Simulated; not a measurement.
# YAl2F: the cost of one run

Method: DFT PBE, scalar-relativistic, plane waves, PAW.

## (1) The system as given

Symmetry: Amm2, No. 38, orthorhombic system. Conventional cell: a = 4.147 Å, b = 5.768 Å, c = 6.070 Å, α = 90.00°, β = 90.00°, γ = 90.00°. Around Y (site symmetry mm2) lie 1 F at 2.17 Å and 3 Al at 2.41 to 2.46 Å. Al (site symmetry mm2) is surrounded by 2 Y at 2.41 Å and 2 Al at 2.42 Å. Around Al (site symmetry mm2) lie 1 F at 1.44 Å. F (site symmetry mm2) has 1 Al at 1.44 Å in its first shell of neighbours.

As a file:

```cif
data_structure
_symmetry_space_group_name_H-M 'Amm2'
_symmetry_Int_Tables_number 38
_cell_length_a 4.1470
_cell_length_b 5.7675
_cell_length_c 6.0703
_cell_angle_alpha 90.000
_cell_angle_beta 90.000
_cell_angle_gamma 90.000
_cell_volume 145.19
loop_
_atom_site_label
_atom_site_type_symbol
_atom_site_symmetry_multiplicity
_atom_site_Wyckoff_symbol
_atom_site_fract_x
_atom_site_fract_y
_atom_site_fract_z
_atom_site_occupancy
Y1 Y 2 a 0.00000 0.50000 0.57080 1
Al1 Al 2 b 0.50000 0.50000 0.77185 1
Al2 Al 2 a 0.00000 0.50000 0.97594 1
F1 F 2 a 0.00000 0.50000 0.21386 1
```

A structure generator made this guess: random cell by space group and Wyckoff sites (Amm2, No. 38). Lengths come from tabulated atomic sizes and are only a guess.

## (2) Probe: one point on a coarse mesh

Contents of input.yaml:

```yaml
crystal:
  lattice:
    - [4.14703063, 0.0, 0.0]
    - [0.0, 2.88377147, 3.03516823]
    - [0.0, -2.88377147, 3.03516823]
  atoms:
    - { symbol: "Y", position: [0.0, 0.07080256, 0.07080256] }
    - { symbol: Al, position: [0.5, 0.27184635, 0.27184635] }
    - { symbol: Al, position: [0.0, 0.47593679, 0.47593679] }
    - { symbol: F, position: [0.0, 0.71385712, 0.71385712] }
basis:
  ecutwfc: 420
kpoints:
  mp_grid: { grid: [4, 4, 4] }
hamiltonian:
  xc: pbe
scf:
  occupations: { method: gaussian, width: 0.1 }
  lower_state_search: "off"
output:
  forces: true
  stress: true
  eigenvalues: true
```

The run is started by

```bash
> dft run input.yaml --threads 1 --pin off --max-ram 2560MiB --backend cpu --events-out ev --progress --plain --runs-dir out
```

Q: Estimate wall time and peak memory on 1 thread of Arm Neoverse V1, shared host.

About 2.9 s, with a peak of 0.32 GiB.
